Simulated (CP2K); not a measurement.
**CH5FSeSi2 (SMILES FC[SiH]1[SiH2][Se]1) at GFN2-xTB**

Aim: the energy change on altering one bond length of CH5FSeSi2 at GFN2-xTB, from 2 runs. 

The results are computed with CP2K 2026.2.

2 further runs of the same task are left out: 1 that didn't finish, 1 set aside as unsound or not needed.

## 1. The system as given

The species is CH5FSeSi2 (10 atoms), meant as a singlet with charge 0. As SMILES, `FC[SiH]1[SiH2][Se]1`. Geometry: a rough force-field guess. This is one conformer, not always the lowest.

Bond lengths: F1–C2 1.371 Å, C2–Si3 1.857 Å, Si3–Si4 2.275 Å, Si3–Se5 2.321 Å, Si4–Se5 2.266 Å, C2–H6 1.112 Å, C2–H7 1.103 Å, Si3–H8 1.439 Å, Si4–H9 1.416 Å, Si4–H10 1.502 Å. Some angles: F1–C2–Si3 107.5°, C2–Si3–Si4 113.2°, C2–Si3–Se5 111.9°, Si4–Si3–Se5 59.1°, Si3–Si4–Se5 61.5°, Si3–Se5–Si4 59.5°, F1–C2–H6 108.9°, F1–C2–H7 113.9°, Si3–C2–H6 110.7°, Si3–C2–H7 108.4°.

## 2. The energy at GFN2-xTB

File molecule.pdb:

```
HETATM    1 F    MOL A   1      -2.265  -0.057   0.783  1.00  0.00           F
HETATM    2 C    MOL A   1      -1.257   0.848   0.572  1.00  0.00           C
HETATM    3 Si   MOL A   1      -0.185   0.183  -0.791  1.00  0.00          SI
HETATM    4 Si   MOL A   1       1.473  -1.183  -0.041  1.00  0.00          SI
HETATM    5 Se   MOL A   1       2.002   0.942  -0.623  1.00  0.00          SE
HETATM    6 H    MOL A   1      -0.673   0.962   1.512  1.00  0.00           H
HETATM    7 H    MOL A   1      -1.611   1.850   0.278  1.00  0.00           H
HETATM    8 H    MOL A   1      -0.614   0.006  -2.153  1.00  0.00           H
HETATM    9 H    MOL A   1       1.846  -2.181  -0.974  1.00  0.00           H
HETATM   10 H    MOL A   1       1.368  -1.420   1.438  1.00  0.00           H
END
```

File molecule.inp:

```
&GLOBAL
  PROJECT molecule
  RUN_TYPE ENERGY
  PRINT_LEVEL MEDIUM
&END GLOBAL

&FORCE_EVAL
  METHOD QS
  &DFT
    &QS
      METHOD XTB
      EPS_DEFAULT 1.0E-10
      &XTB
        GFN_TYPE TBLITE
        &TBLITE
          METHOD GFN2
        &END TBLITE
        CHECK_ATOMIC_CHARGES F
      &END XTB
    &END QS
    &POISSON
      PERIODIC NONE
      POISSON_SOLVER ANALYTIC
    &END POISSON
    &SCF
      SCF_GUESS ATOMIC
      EPS_SCF 1.0E-06
      MAX_SCF 150
      ADDED_MOS 4
      &DIAGONALIZATION
        ALGORITHM STANDARD
      &END DIAGONALIZATION
      &MIXING
        METHOD DIRECT_P_MIXING
        ALPHA 0.4
      &END MIXING
      &SMEAR ON
        METHOD FERMI_DIRAC
        ELECTRONIC_TEMPERATURE [K] 300
      &END SMEAR
    &END SCF
    &PRINT
      &MOMENTS
        PERIODIC F
        REFERENCE COM
        MAX_MOMENT 1
      &END MOMENTS
      &MO ON
        ENERGIES T
        OCCUPATION_NUMBERS T
        NDIGITS 6
        &EACH
          QS_SCF 0
        &END EACH
        ADD_LAST NUMERIC
      &END MO
      &HIRSHFELD OFF
      &END HIRSHFELD
    &END PRINT
  &END DFT
  &SUBSYS
    &CELL
      ABC 14.3 14 13.7
      PERIODIC NONE
    &END CELL
    &TOPOLOGY
      COORD_FILE_NAME molecule.pdb
      COORD_FILE_FORMAT PDB
      CONN_FILE_FORMAT OFF
      &CENTER_COORDINATES
      &END CENTER_COORDINATES
    &END TOPOLOGY
  &END SUBSYS
&END FORCE_EVAL
```

Command:

```console
OMP_NUM_THREADS=1 cp2k.psmp molecule.inp > molecule.out
```

What it wrote:

```text
CP2K| version string:                                       CP2K version 2026.2
[...]
 GLOBAL| Method name                                                        CP2K
[...]
 GLOBAL| Run type                                                         ENERGY
[...]
                             - Atoms:                                         10
[...]
                             - Spherical basis functions:                     40
[...]
 Number of electrons:                                                         30
[...]
  *** SCF run converged in    19 steps ***
[...]
  Fermi energy:                                                -0.28373485784376
[...]
 TB_DIPOLE| Moment [Debye]         -1.12565369      -2.95768620      -0.27726823
 TB_DIPOLE| Derivative [a.u.]       0.00000000       0.00000000       0.00000000
[...]
 ENERGY| Total FORCE_EVAL ( QS ) energy [hartree]            -16.036786499428612
[...]
```

It took 0.28 s on 1 thread of Arm Neoverse V1, shared host.

## 3. The distorted shape

File molecule.pdb:

```
HETATM    1 F    MOL A   1      -2.302   0.043   0.877  1.00  0.00           F
HETATM    2 C    MOL A   1      -1.294   0.948   0.665  1.00  0.00           C
HETATM    3 Si   MOL A   1      -0.222   0.283  -0.698  1.00  0.00          SI
HETATM    4 Si   MOL A   1       1.435  -1.083   0.052  1.00  0.00          SI
HETATM    5 Se   MOL A   1       1.965   1.042  -0.530  1.00  0.00          SE
HETATM    6 H    MOL A   1      -0.710   1.061   1.606  1.00  0.00           H
HETATM    7 H    MOL A   1      -1.649   1.949   0.372  1.00  0.00           H
HETATM    8 H    MOL A   1      -0.651   0.106  -2.060  1.00  0.00           H
HETATM    9 H    MOL A   1       1.846  -2.181  -0.974  1.00  0.00           H
HETATM   10 H    MOL A   1       1.331  -1.320   1.532  1.00  0.00           H
END
```

File molecule.inp:

```
&GLOBAL
   PROJECT molecule
   RUN_TYPE ENERGY
   PRINT_LEVEL MEDIUM
&END GLOBAL
&FORCE_EVAL
   METHOD QUICKSTEP
   &DFT
      &QS
         METHOD XTB
         EPS_DEFAULT 1.0E-10
         &XTB
            GFN_TYPE TBLITE
            &TBLITE
               METHOD GFN2
            &END TBLITE
            CHECK_ATOMIC_CHARGES F
         &END XTB
      &END QS
      ! cluster boundary conditions
      &POISSON
         PERIODIC NONE
         POISSON_SOLVER ANALYTIC
      &END POISSON
      ! self-consistent field
      &SCF
         SCF_GUESS ATOMIC
         EPS_SCF 1.0E-06
         MAX_SCF 150
         ADDED_MOS 4
         &DIAGONALIZATION
            ALGORITHM STANDARD
         &END DIAGONALIZATION
         &MIXING
            METHOD DIRECT_P_MIXING
            ALPHA 0.4
         &END MIXING
         &SMEAR ON
            METHOD FERMI_DIRAC
            ELECTRONIC_TEMPERATURE [K] 300
         &END SMEAR
      &END SCF
      &PRINT
         &MOMENTS
            PERIODIC F
            REFERENCE COM
            MAX_MOMENT 1
         &END MOMENTS
         &MO ON
            ENERGIES T
            OCCUPATION_NUMBERS T
            NDIGITS 6
            &EACH
               QS_SCF 0
            &END EACH
            ADD_LAST NUMERIC
         &END MO
         &HIRSHFELD OFF
         &END HIRSHFELD
      &END PRINT
   &END DFT
   ! atoms, cell and kinds
   &SUBSYS
      &CELL
         ABC 14.3 14.1 13.7
         PERIODIC NONE
      &END CELL
      &TOPOLOGY
         COORD_FILE_NAME molecule.pdb
         COORD_FILE_FORMAT PDB
         CONN_FILE_FORMAT OFF
         &CENTER_COORDINATES
         &END CENTER_COORDINATES
      &END TOPOLOGY
   &END SUBSYS
&END FORCE_EVAL
```

Command:

```console
OMP_NUM_THREADS=1 cp2k.psmp -i molecule.inp -o molecule.out
```

What it wrote:

```text
CP2K| version string:                                       CP2K version 2026.2
[...]
 GLOBAL| Method name                                                        CP2K
[...]
 GLOBAL| Run type                                                         ENERGY
[...]
                             - Atoms:                                         10
[...]
                             - Spherical basis functions:                     40
[...]
 Number of electrons:                                                         30
[...]
  *** SCF run converged in    20 steps ***
[...]
  Fermi energy:                                                -0.28325849920700
[...]
 TB_DIPOLE| Moment [Debye]         -1.15210787      -2.86143715      -0.13483338
 TB_DIPOLE| Derivative [a.u.]       0.00000000       0.00000000       0.00000000
[...]
 ENERGY| Total FORCE_EVAL ( QS ) energy [hartree]            -16.034047739551291
[...]
```

Run time: 0.28 s. Hardware: 1 thread of Arm Neoverse V1, shared host.

## 4. Results

At GFN2-xTB:

```
                                                          quantity         value
                                         first shape: total energy  -16.03679 Eh
            first shape: dipole moment (from atomic charges alone)        3.18 D
                                          first shape: HOMO energy      -9.90 eV
                                          first shape: LUMO energy      -6.82 eV
                                        first shape: HOMO–LUMO gap       3.07 eV
                                     distorted shape: total energy  -16.03405 Eh
        distorted shape: dipole moment (from atomic charges alone)        3.09 D
                                      distorted shape: HOMO energy      -9.89 eV
                                      distorted shape: LUMO energy      -6.81 eV
                                    distorted shape: HOMO–LUMO gap       3.08 eV
energy change with the Si4–H9 bond stretched from 1.416 to 1.558 Å      0.075 eV
```

What this shows: With the Si4–H9 bond stretched from 1.416 to 1.558 Å the energy rises by 0.07 eV (1.7 kcal/mol). The first shape isn't relaxed at this level, so the change isn't measured from a minimum. The dipole (first shape) comes from point charges on the atoms alone, without atomic dipoles, so it is partial. The dipole (distorted shape) comes from point charges on the atoms alone, without atomic dipoles, so it is partial.
